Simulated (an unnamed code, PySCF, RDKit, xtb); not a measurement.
**Solving CH6B2O2, step by step**

Task: start from the formula CH6B2O2, draw up candidate structures, narrow them down in stages, and characterise the one that lies lowest at 400 K.

Plan: many cheap relaxations first (GFN2-xTB), then density-functional screening, relaxation at PBE-D3(BJ)/def2-SVP, vibrations and a final energy. The numbers are computed, not measured.

6 further runs of the same task are left out: 6 set aside as unsound or not needed.

### Step 1. Possible bonding patterns

A program enumerates the bonding patterns with one Lewis structure each (two rings at most, one unusual centre or charged pair), with their diastereomers. O–O, O–halogen and N–halogen bonds and N–N–N chains are not drawn. That gives 20 candidates.

c064 BOCBO; c066 BOB(C)O; c113 B[C@H](O)BO; c141 BO[C@H](B)O; c182 BBC(O)O; c204 BB(O)CO; c215 OBBCO; c280 BB(O)OC; c287 CBOBO; c319 CBB(O)O; c332 BOCOB; c364 CB(O)BO; c418 BC(B)(O)O; c505 BCOBO; c592 OBCBO; c604 BCB(O)O; c772 BBOCO; c780 BOBCO; c791 COBBO; c817 BOBOC.

Candidates are built by distance geometry, with a force field where one applies, in up to four conformers (letters a to d). 1 start with atoms placed at random is added, to find patterns that the rules miss.

### Step 2. Search with GFN2-xTB

All 50 starts are relaxed the same way. One of them, c772c (enumerated, embedded by distance geometry and UFF), in full:

Contents of start.xyz:

```xyz
11
c772c
C      0.933814    -0.987002     0.020898
B     -2.243662    -0.327586    -1.238098
B     -1.086746     0.281002    -0.221335
O      0.400771     0.148813    -0.593079
O      1.207953    -0.724529     1.375591
H     -1.940138    -0.909469    -2.179028
H     -3.356440    -0.212156    -0.917712
H     -1.358518     0.899263     0.730916
H      0.232405    -1.909350    -0.090394
H      1.833815    -1.265164    -0.491728
H      0.391444    -0.972129     1.939582
```

Command:

```sh
$ xtb start.xyz --gfn 2 --opt
```

Output, shortened:

```text
* xtb version 6.7.1
[...]
          :  # basis functions                  26          :
[...]
          :  # electrons                        28          :
[...]
          :  Hamiltonian                  GFN2-xTB          :
[...]
          :  net charge                          0          :
          :  unpaired electrons                  0          :
[...]
   *** convergence criteria satisfied after 11 iterations ***
[...]
   *** GEOMETRY OPTIMIZATION CONVERGED AFTER 99 ITERATIONS ***
[...]
   *** convergence criteria satisfied after 3 iterations ***
[...]
         ::                     SUMMARY                     ::
         :::::::::::::::::::::::::::::::::::::::::::::::::::::
         :: total energy             -15.812337201335 Eh    ::
         :: gradient norm              0.000754706616 Eh/a0 ::
         :: HOMO-LUMO gap              4.317995494631 eV    ::
         ::.................................................::
         :: SCC energy               -15.926675554319 Eh    ::
         :: -> isotropic ES            0.072309566151 Eh    ::
         :: -> anisotropic ES          0.009817016537 Eh    ::
         :: -> anisotropic XC         -0.004728365629 Eh    ::
         :: -> dispersion             -0.005351497763 Eh    ::
         :: repulsion energy           0.114338352984 Eh    ::
         :: add. restraining           0.000000000000 Eh    ::
         :: total charge               0.000000000000 e     ::
         :::::::::::::::::::::::::::::::::::::::::::::::::::::
[...]
        14        2.0000           -0.3472478              -9.4491 (HOMO)
        15                         -0.1885644              -5.1311 (LUMO)
[...]
          | TOTAL ENERGY              -15.812337201335 Eh   |
          | GRADIENT NORM               0.000754706616 Eh/α |
          | HOMO-LUMO GAP               4.317995494631 eV   |
           -------------------------------------------------
[...]
```

### Step 3. The minima found

50 of the 50 relaxations converged; 8 ended on a minimum already found. 42 distinct structures remain, the lowest 22 here:

```tsv
label	start	SMILES after	spin	energy (kcal/mol)	note
c287a	drawn	CBOBO	singlet	0.0	
c066a	drawn	BOB(C)O	singlet	2.3	
c287b	drawn	CBOBO	singlet	2.6	
c817b	drawn	BOBOC	singlet	2.9	
c817a	drawn	BOBOC	singlet	4.8	
c332b	drawn	BOCOB	singlet	33.3	
c332a	drawn	BOCOB	singlet	34.0	
c592b	drawn	OBCBO	singlet	34.1	
c592d	drawn	OBCBO	singlet	34.8	
c064a	drawn	BOCBO	singlet	35.0	
c064d	drawn	BOCBO	singlet	35.1	
c505d	drawn	OB[O+]1[BH2-]C1	singlet	35.9	bonds changed
c780b	drawn	BOBCO	singlet	36.8	
c780a	drawn	BOBCO	singlet	37.7	
c064c	drawn	BOCBO	singlet	37.8	
c592c	drawn	OBCBO	singlet	38.3	
c064b	drawn	BOCBO	singlet	38.5	
c604b	drawn	BCB(O)O	singlet	42.2	
c505c	drawn	BCOBO	singlet	42.8	
c505b	drawn	BCOBO	singlet	42.9	
c364a	drawn	CB(O)BO	singlet	51.2	
c791b	drawn	COBBO	singlet	52.7
```

### Step 4. Second filter: single points

A choice of the minima (the low ones first, few conformers of a pattern, up to a cap) and the lowest that fell apart get a single point at r2SCAN-D4/def2-SVP on the tight-binding geometry, and one at HF/STO-3G for comparison. The lowest singlets are also tried as triplets at the same geometry (label ending in t). Within 40 kcal/mol but not screened, among others: c064c, c592c, c064b. The first, c287a:

Contents of input.yaml:

```yaml
crystal:
  periodic: [false, false, false]
  atoms:
    - {symbol: C, position_ang: [-1.053454, -0.929715, -1.052873]}
    - {symbol: B, position_ang: [-1.800430, -0.854322, 0.353340]}
    - {symbol: B, position_ang: [-3.492306, 1.099662, 0.809027]}
    - {symbol: O, position_ang: [-2.667448, 0.086894, 0.613411]}
    - {symbol: O, position_ang: [-3.074668, 2.279380, 1.320187]}
    - {symbol: H, position_ang: [-1.226278, -1.893265, -1.527762]}
    - {symbol: H, position_ang: [0.023964, -0.841777, -0.924222]}
    - {symbol: H, position_ang: [-1.372897, -0.154264, -1.744592]}
    - {symbol: H, position_ang: [-1.572279, -1.660768, 1.189730]}
    - {symbol: H, position_ang: [-4.634693, 1.007201, 0.554236]}
    - {symbol: H, position_ang: [-2.137647, 2.323410, 1.520194]}
basis:
  gaussian:
    orbitals: def2-SVP
hamiltonian:
  xc: {name: r2SCAN}
  dispersion: d4
scf:
  lower_state_search: "off"
```

Command:

```sh
$ dft run input.yaml --threads 2 --pin off --max-ram 4350MiB --events-out events.jsonl --progress --plain --runs-dir runs
```

Output, shortened:

```text
Warning: RAYON_NUM_THREADS=2 ignored (pool sized by the plan → 2); use --threads N
Functional definition: r2SCAN
  name "r2SCAN"
[...]
1100 factors; their error is unknown
[...]
mean field -6576.51749326 eV, -241.6825601537 hartree, gradient 1.9e-6 eV, S^2 0.000000; 0 other end points of the search recorded, 0 dependent functions left out
reference -6576.51750398 eV, -241.6825605475 hartree; 19, 19 occupied and 81, 81 virtual orbitals, 1100 factors
Total energy: -6576.55893889 eV, -241.6840832526 hartree
Checks for a lower state left out: stability, starts, cluster_reference, orbital_swaps, neighbouring_geometries, increment
```

Run time: 1.4 s. Hardware: 2 threads of Arm Neoverse V2, shared host.

Relative energies in kcal/mol, each column from its lowest structure that stays in one piece:

```tsv
label	SMILES	spin	GFN2-xTB	HF/STO-3G	r2SCAN-D4/def2-SVP
c287b	CBOBO	singlet	2.6	0.7	0.0
c287a	CBOBO	singlet	0.0	0.0	0.3
c066a	BOB(C)O	singlet	2.3	0.8	1.3
c592d	OBCBO	singlet	34.8	34.4	21.2
c592b	OBCBO	singlet	34.1	35.1	23.8
c817a	BOBOC	singlet	4.8	11.3	24.4
c817b	BOBOC	singlet	2.9	11.5	24.9
c064a	BOCBO	singlet	35.0	43.7	48.2
c064d	BOCBO	singlet	35.1	46.5	49.9
c780a	BOBCO	singlet	37.7	52.9	60.8
c780b	BOBCO	singlet	36.8	54.6	62.7
c505d	OB[O+]1[BH2-]C1	singlet	35.9	49.9	62.8
c332a	BOCOB	singlet	34.0	49.9	65.2
c332b	BOCOB	singlet	33.3	52.2	66.2
c066at	BOB(C)O	triplet	–	–	119.3
c723	[OH2].[OH][C]1[BH]2[H][BH]21 ‡	singlet	134.9	190.4	125.4
c287bt	CBOBO	triplet	–	–	128.9
```

‡ marks the bonded skeleton alone, with all bonds drawn single: no Lewis structure was assigned that passes a check against the bond lengths.

Measured from c287b, GFN2-xTB misplaces c332b by 35 kcal/mol against r2SCAN-D4/def2-SVP, so minima dropped on its energies alone could hide the lowest isomer.

### Step 5. Third filter: density-functional geometries

3 candidates are relaxed at PBE-D3(BJ)/def2-SVP (chosen among the lowest in one piece). The first, c287b:

Contents of input.yaml:

```yaml
crystal:
  periodic: [false, false, false]
  atoms:
    - symbol: C
      position_ang: [-0.471519, -1.698324, 2.182518]
    - symbol: B
      position_ang: [-0.336356, -0.438557, 1.215253]
    - symbol: B
      position_ang: [-0.159125, -0.809182, -1.366727]
    - symbol: O
      position_ang: [-0.281390, -0.579920, -0.081034]
    - symbol: O
      position_ang: [1.088247, -0.995606, -1.878967]
    - symbol: H
      position_ang: [0.396900, -1.768280, 2.834736]
    - symbol: H
      position_ang: [-1.337604, -1.601092, 2.833843]
    - symbol: H
      position_ang: [-0.558274, -2.637500, 1.642727]
    - symbol: H
      position_ang: [-0.303271, 0.655190, 1.666184]
    - symbol: H
      position_ang: [-1.128531, -0.838211, -2.049116]
    - symbol: H
      position_ang: [1.138077, -1.147220, -2.820832]
basis:
  gaussian:
    orbitals: def2-SVP
hamiltonian:
  xc: pbe
  dispersion: d3bj
scf:
  lower_state_search: off
relax:
  f_tol: 0.003
```

Command:

```sh
$ dft run input.yaml --threads 2 --pin off --max-ram 4350MiB --events-out events.jsonl --progress --plain --runs-dir runs
```

Output, shortened:

```text
Warning: RAYON_NUM_THREADS=2 ignored (pool sized by the plan → 2); use --threads N
[...]
Functional definition: PBE
  name "PBE"
[...]
1100 factors; their error is unknown
[...]
mean field -6571.89349346 eV, -241.5126312953 hartree, gradient 1.9e-6 eV, S^2 0.000000; 0 other end points of the search recorded, 0 dependent functions left out
[...]
reference -6571.89353034 eV, -241.5126326506 hartree; 19, 19 occupied and 81, 81 virtual orbitals, 1100 factors
[...]
Atom 7 at    -0.553918    -2.712173     1.790362 Å, force     0.000230    -0.000129    -0.000108 eV/Å
Atom 8 at    -0.254571     0.635451     1.611403 Å, force    -0.000025    -0.000356    -0.000220 eV/Å
Atom 9 at    -1.131234    -0.775270    -2.125051 Å, force    -0.000066    -0.000139     0.000053 eV/Å
Atom 10 at     1.091151    -1.004177    -2.943227 Å, force    -0.000254     0.000041     0.000316 eV/Å
Dipole moment:    -0.030608    -0.104762    -0.269241 e Å
Checks for a lower state left out: stability, starts, cluster_reference, orbital_swaps, neighbouring_geometries, increment
```

Wall time 20 s (2 threads of Arm Neoverse V2, shared host).

Energy change by step (eV): 0.0000, -0.1414, -0.1579, -0.1603, -0.1655, -0.1689, -0.1692, -0.1695, -0.1697, -0.1700, -0.1700, -0.1701, -0.1701, -0.1702, -0.1702, -0.1702, -0.1702, -0.1702, -0.1702.

After the run. Bond lengths: C1–B2 1.571 Å, B2–O4 1.350 Å, B3–O4 1.351 Å, B3–O5 1.367 Å, C1–H6 1.112 Å, C1–H7 1.112 Å, C1–H8 1.107 Å, B2–H9 1.225 Å, B3–H10 1.220 Å, O5–H11 0.972 Å. Some angles: C1–B2–O4 121.6°, B2–O4–B3 173.4°, O4–B3–O5 118.2°, C1–B2–H9 121.4°, O4–B2–H9 117.0°, B2–C1–H6 109.4°, B2–C1–H7 109.9°, B2–C1–H8 114.3°, O4–B3–H10 119.2°, O5–B3–H10 122.6°.

### Step 6. Ranking at PBE-D3(BJ)/def2-SVP

```tsv
label	spin	r2SCAN-D4/def2-SVP (kcal/mol)	PBE-D3(BJ)/def2-SVP, relaxed (kcal/mol)	time
c287a	singlet	0.3	0.0	58 s
c287b	singlet	0.0	1.3	20 s
c066a	singlet	1.3	1.8	51 s
```

c287a: Bond lengths: C1–B2 1.566 Å, B2–O4 1.377 Å, B3–O4 1.389 Å, B3–O5 1.357 Å, C1–H6 1.112 Å, C1–H7 1.112 Å, C1–H8 1.107 Å, B2–H9 1.225 Å, B3–H10 1.214 Å, O5–H11 0.978 Å. Some angles: C1–B2–O4 120.2°, B2–O4–B3 126.3°, O4–B3–O5 118.9°, C1–B2–H9 121.5°, O4–B2–H9 118.3°, B2–C1–H6 109.7°, B2–C1–H7 109.6°, B2–C1–H8 114.4°, O4–B3–H10 122.5°, O5–B3–H10 118.6°.

c287b: Bond lengths: C1–B2 1.571 Å, B2–O4 1.350 Å, B3–O4 1.351 Å, B3–O5 1.367 Å, C1–H6 1.112 Å, C1–H7 1.112 Å, C1–H8 1.107 Å, B2–H9 1.225 Å, B3–H10 1.220 Å, O5–H11 0.972 Å. Some angles: C1–B2–O4 121.6°, B2–O4–B3 173.4°, O4–B3–O5 118.2°, C1–B2–H9 121.4°, O4–B2–H9 117.0°, B2–C1–H6 109.4°, B2–C1–H7 109.9°, B2–C1–H8 114.3°, O4–B3–H10 119.2°, O5–B3–H10 122.6°.

c066a: Bond lengths: C1–B3 1.570 Å, B2–O4 1.356 Å, B3–O4 1.403 Å, B3–O5 1.363 Å, B2–H6 1.218 Å, B2–H7 1.223 Å, C1–H8 1.111 Å, C1–H9 1.111 Å, C1–H10 1.106 Å, O5–H11 0.977 Å. Some angles: C1–B3–O4 122.1°, C1–B3–O5 121.0°, O4–B3–O5 116.8°, B2–O4–B3 132.1°, B3–C1–H8 110.4°, B3–C1–H9 110.2°, B3–C1–H10 112.6°, O4–B2–H6 117.6°, O4–B2–H7 120.4°, B3–O5–H11 111.0°.

### Step 7. Vibrations and thermal terms

The lowest few in one piece go on as finalists. Harmonic vibrations at PBE-D3(BJ)/def2-SVP test each finalist and give the zero-point energy and the thermal terms. The first, c287a:

Contents of input.yaml:

```yaml
crystal:
  periodic: [false, false, false]
  atoms:
    - symbol: C
      position_ang: [-0.894394, -1.024315, -1.071158]
    - symbol: B
      position_ang: [-1.990847, -0.695555, -0.002739]
    - symbol: B
      position_ang: [-3.234279, 1.048092, 1.222759]
    - symbol: O
      position_ang: [-2.292401, 0.613738, 0.298862]
    - symbol: O
      position_ang: [-3.414472, 2.381149, 1.398778]
    - symbol: H
      position_ang: [-1.332240, -1.657408, -1.874230]
    - symbol: H
      position_ang: [-0.104744, -1.659310, -0.611949]
    - symbol: H
      position_ang: [-0.420914, -0.134523, -1.529758]
    - symbol: H
      position_ang: [-2.598754, -1.582049, 0.584135]
    - symbol: H
      position_ang: [-3.904717, 0.279222, 1.881132]
    - symbol: H
      position_ang: [-2.820375, 2.893395, 0.814844]
basis:
  gaussian:
    orbitals: def2-SVP
hamiltonian:
  xc: {name: PBE}
  dispersion: d3bj
scf:
  lower_state_search: off
phonons: {}
```

Command:

```sh
$ dft run input.yaml --threads 2 --pin off --max-ram 4350MiB --events-out events.jsonl --progress --plain --runs-dir runs
```

Output, shortened:

```text
Warning: RAYON_NUM_THREADS=2 ignored (pool sized by the plan → 2); use --threads N
[... 2 set-up lines as earlier in the session ...]
[...]
1100 factors; their error is unknown
[...]
mean field -6572.11948844 eV, -241.5209364576 hartree, gradient 5.1e-6 eV, S^2 0.000000; 0 other end points of the search recorded, 0 dependent functions left out
[...]
reference -6572.11952508 eV, -241.5209378039 hartree; 19, 19 occupied and 81, 81 virtual orbitals, 1100 factors
[...]
Atom 10 at    -2.820375     2.893395     0.814844 Å, force    -0.001254    -0.000710     0.001983 eV/Å
Dipole moment:     0.226509     0.096189    -0.222098 e Å
Vibrations: 69.24 95.81 131.45 160.99 384.44 460.31 621.30 666.62 748.70 882.36 960.15 961.51 998.16 1043.92 1102.84 1181.79 1249.29 1334.15 1378.47 1401.85 1403.09 2505.49 2588.63 2963.16 3033.81 3082.00 3689.22 cm⁻¹, zero-point energy 2.175845 eV
Checks for a lower state left out: stability, starts, cluster_reference, orbital_swaps, neighbouring_geometries, increment
```

It took 55 s on 2 threads of Arm Neoverse V2, shared host.

### Step 8. Zero-point energy and free-energy terms

At 400 K and 1 atm, ideal gas, rigid rotor and harmonic oscillator:

```tsv
label	SMILES	spin	point group	lowest mode (cm⁻¹)	zero-point (kcal/mol)	G − E (kcal/mol)
c287a	CBOBO	singlet	Cs	69	50.2	22.3
c287b	CBOBO	singlet	C1	32	50.0	20.6
c066a	BOB(C)O	singlet	C1	66	50.1	21.8
```

Chiral structures get −RT ln 2 for their mirror image.

### Step 9. The final energy

Single points at CCSD(T)/def2-SVP + MP2/def2-TZVPP - MP2/def2-SVP on the refined geometries decide the order.

c287a, CCSD(T)/def2-SVP:

Contents of input.yaml:

```yaml
crystal:
  periodic: [false, false, false]
  atoms:
    - {symbol: C, position_ang: [-0.894394, -1.024315, -1.071158]}
    - {symbol: B, position_ang: [-1.990847, -0.695555, -0.002739]}
    - {symbol: B, position_ang: [-3.234279, 1.048092, 1.222759]}
    - {symbol: O, position_ang: [-2.292401, 0.613738, 0.298862]}
    - {symbol: O, position_ang: [-3.414472, 2.381149, 1.398778]}
    - {symbol: H, position_ang: [-1.332240, -1.657408, -1.874230]}
    - {symbol: H, position_ang: [-0.104744, -1.659310, -0.611949]}
    - {symbol: H, position_ang: [-0.420914, -0.134523, -1.529758]}
    - {symbol: H, position_ang: [-2.598754, -1.582049, 0.584135]}
    - {symbol: H, position_ang: [-3.904717, 0.279222, 1.881132]}
    - {symbol: H, position_ang: [-2.820375, 2.893395, 0.814844]}
basis:
  gaussian: {orbitals: def2-SVP}
correlation: {method: ccsd_t, frozen_orbitals: {B: 1, H: 0, C: 1, O: 1}}
```

Command:

```sh
$ dft run input.yaml --threads 2 --pin off --max-ram 4350MiB --events-out events.jsonl --progress --plain --runs-dir runs
```

Output, shortened:

```text
Warning: RAYON_NUM_THREADS=2 ignored (pool sized by the plan → 2); use --threads N
Functional definition: HF
  name "HF"
[...]
999 factors; integrals over basis functions are off by at most 8.4e-4 eV
[...]
mean field -6542.51014356 eV, -240.4328131033 hartree, gradient 7.2e-6 eV, S^2 0.000000; 0 other end points of the search recorded, 0 dependent functions left out
5 core orbitals not correlated: weight in the atoms' cores, before any rotation towards them, 1.000 or more for the frozen orbitals, at most 0.000 for the correlated occupied ones
reference -6542.51014356 eV, -240.4328131033 hartree; 14, 14 occupied and 81, 81 virtual orbitals, 999 factors
second order -18.44713958 eV of doubles, -0.00000000 eV of singles
cycle   1  -19.04841135 eV  change   -6.0e-1 eV  update   1.0e-1
[...]
cycle   9  -19.64140764 eV  change   -2.5e-5 eV  update   2.7e-5
perturbative correction -0.50275845 eV, -0.0184760323 hartree
Total energy: -6562.65430965 eV, -241.1730975528 hartree
```

It took 7.5 s on 2 threads of Arm Neoverse V2, shared host.

### Step 10. c287a at MP2/def2-TZVPP

Contents of input.yaml:

```yaml
crystal:
  periodic: [false, false, false]
  atoms:
    - symbol: C
      position_ang: [-0.894394, -1.024315, -1.071158]
    - symbol: B
      position_ang: [-1.990847, -0.695555, -0.002739]
    - symbol: B
      position_ang: [-3.234279, 1.048092, 1.222759]
    - symbol: O
      position_ang: [-2.292401, 0.613738, 0.298862]
    - symbol: O
      position_ang: [-3.414472, 2.381149, 1.398778]
    - symbol: H
      position_ang: [-1.332240, -1.657408, -1.874230]
    - symbol: H
      position_ang: [-0.104744, -1.659310, -0.611949]
    - symbol: H
      position_ang: [-0.420914, -0.134523, -1.529758]
    - symbol: H
      position_ang: [-2.598754, -1.582049, 0.584135]
    - symbol: H
      position_ang: [-3.904717, 0.279222, 1.881132]
    - symbol: H
      position_ang: [-2.820375, 2.893395, 0.814844]
basis:
  gaussian: {orbitals: def2-TZVPP}
correlation: {method: mp2, frozen_orbitals: {B: 1, H: 0, C: 1, O: 1}}
```

Command:

```sh
$ dft run input.yaml --threads 2 --pin off --max-ram 4350MiB --events-out events.jsonl --progress --plain --runs-dir runs
```

Output, shortened:

```text
Warning: RAYON_NUM_THREADS=2 ignored (pool sized by the plan → 2); use --threads N
[... 2 set-up lines as earlier in the session ...]
[...]
1445 factors; integrals over basis functions are off by at most 1.4e-3 eV
[...]
mean field -6550.17185277 eV, -240.7143757232 hartree, gradient 2.7e-6 eV, S^2 0.000000; 0 other end points of the search recorded, 0 dependent functions left out
5 core orbitals not correlated: weight in the atoms' cores, before any rotation towards them, 1.000 or more for the frozen orbitals, at most 0.000 for the correlated occupied ones
reference -6550.17185277 eV, -240.7143757232 hartree; 14, 14 occupied and 220, 220 virtual orbitals, 1445 factors
second order -23.03899661 eV of doubles, -0.00000000 eV of singles
Total energy: -6573.21084938 eV, -241.5610432323 hartree
```

Wall time 4.2 s (2 threads of Arm Neoverse V2, shared host).

### Step 11. c287b at CCSD(T)/def2-SVP

Contents of input.yaml:

```yaml
basis:
  gaussian: {orbitals: def2-SVP}
crystal:
  periodic: [false, false, false]
  atoms:
    - symbol: C
      position_ang: [-0.494685, -1.709775, 2.257343]
    - symbol: B
      position_ang: [-0.319801, -0.528826, 1.235858]
    - symbol: B
      position_ang: [-0.123855, -0.819079, -1.438055]
    - symbol: O
      position_ang: [-0.239261, -0.749604, -0.093368]
    - symbol: O
      position_ang: [1.126925, -0.952273, -1.973128]
    - symbol: H
      position_ang: [0.350112, -1.699966, 2.980791]
    - symbol: H
      position_ang: [-1.403707, -1.543008, 2.875658]
    - symbol: H
      position_ang: [-0.553918, -2.712173, 1.790362]
    - symbol: H
      position_ang: [-0.254571, 0.635451, 1.611403]
    - symbol: H
      position_ang: [-1.131234, -0.775270, -2.125051]
    - symbol: H
      position_ang: [1.091151, -1.004177, -2.943227]
correlation: {method: ccsd_t, frozen_orbitals: {B: 1, H: 0, C: 1, O: 1}}
```

Command:

```sh
$ dft run input.yaml --threads 2 --pin off --max-ram 4350MiB --events-out events.jsonl --progress --plain --runs-dir runs
```

Output, shortened:

```text
Warning: RAYON_NUM_THREADS=2 ignored (pool sized by the plan → 2); use --threads N
[... 2 set-up lines as earlier in the session ...]
[...]
999 factors; integrals over basis functions are off by at most 1.4e-3 eV
[...]
mean field -6542.35622157 eV, -240.4271565745 hartree, gradient 6.3e-6 eV, S^2 0.000000; 0 other end points of the search recorded, 0 dependent functions left out
5 core orbitals not correlated: weight in the atoms' cores, before any rotation towards them, 1.000 or more for the frozen orbitals, at most 0.000 for the correlated occupied ones
reference -6542.35622157 eV, -240.4271565745 hartree; 14, 14 occupied and 81, 81 virtual orbitals, 999 factors
second order -18.44468074 eV of doubles, -0.00000000 eV of singles
cycle   1  -19.03526575 eV  change   -5.9e-1 eV  update   1.0e-1
[...]
cycle   9  -19.63642240 eV  change   -1.8e-5 eV  update   1.9e-5
perturbative correction -0.50328179 eV, -0.0184952646 hartree
Total energy: -6562.49592576 eV, -241.1672770523 hartree
```

Run time: 7.5 s. Hardware: 2 threads of Arm Neoverse V2, shared host.

[end of part 1 of 2]
